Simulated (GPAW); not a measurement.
The system is TaTe.

```
Ta Te
1.0
     3.42009    0.00000    0.00000
     0.00000    3.42009    0.00000
     0.00000    0.00000    3.42009
Ta Te
1 1
Direct
  0.50000 0.50000 0.50000
  0.00000 0.00000 0.00000
```

The cell was built by a generator and needn't be a form met in nature.

* Program: GPAW 26.7.0
* Task: relaxation of cell and atoms
* Functional: LDA
* Potentials or basis: the program's PAW data sets (release 1.2.1) made for this functional
* Cutoff: 600 eV
* Basis: pw
* k mesh: 8 × 8 × 8
* Occupations: fermi-dirac, width 0.05 eV
* Spin: no spin polarisation

At the start: pressure -8.9 GPa; volume 20.00 Å³/atom.

Where does the relaxation end?

Over 4 steps the energy falls by 35.6 meV/atom and the volume is 18.81 Å³/atom (-5.9 %); space group Pm-3m (No. 221, to 0.05 Å).

The path:
```
step  energy change (eV)  largest force (eV/Å)  pressure (GPa)  volume (Å³)
   1              0.0000                0.0000           -8.94        40.00
   2             -0.0439                0.0000           -5.76        39.06
   3             -0.0711                0.0000            0.53        37.50
   4             -0.0713                0.0000           -0.03        37.63
```

Final structure:
```cif
data_structure
_symmetry_space_group_name_H-M 'P 1'
_symmetry_Int_Tables_number 1
_cell_length_a 3.3510
_cell_length_b 3.3510
_cell_length_c 3.3510
_cell_angle_alpha 90.000
_cell_angle_beta 90.000
_cell_angle_gamma 90.000
_cell_volume 37.63
loop_
_atom_site_label
_atom_site_type_symbol
_atom_site_fract_x
_atom_site_fract_y
_atom_site_fract_z
_atom_site_occupancy
Ta1 Ta 0.50000 0.50000 0.50000 1
Te1 Te 0.00000 0.00000 0.00000 1
```

Caveat: the real-space grid changes only in steps as the cell moves.

Cost: the LDA cell relaxation behind this (2 atoms in its input) took 65 s (wall time) on one thread of Intel Xeon at 2.5 GHz (Skylake/Cascade Lake). The host was shared with other jobs, which can slow a run.
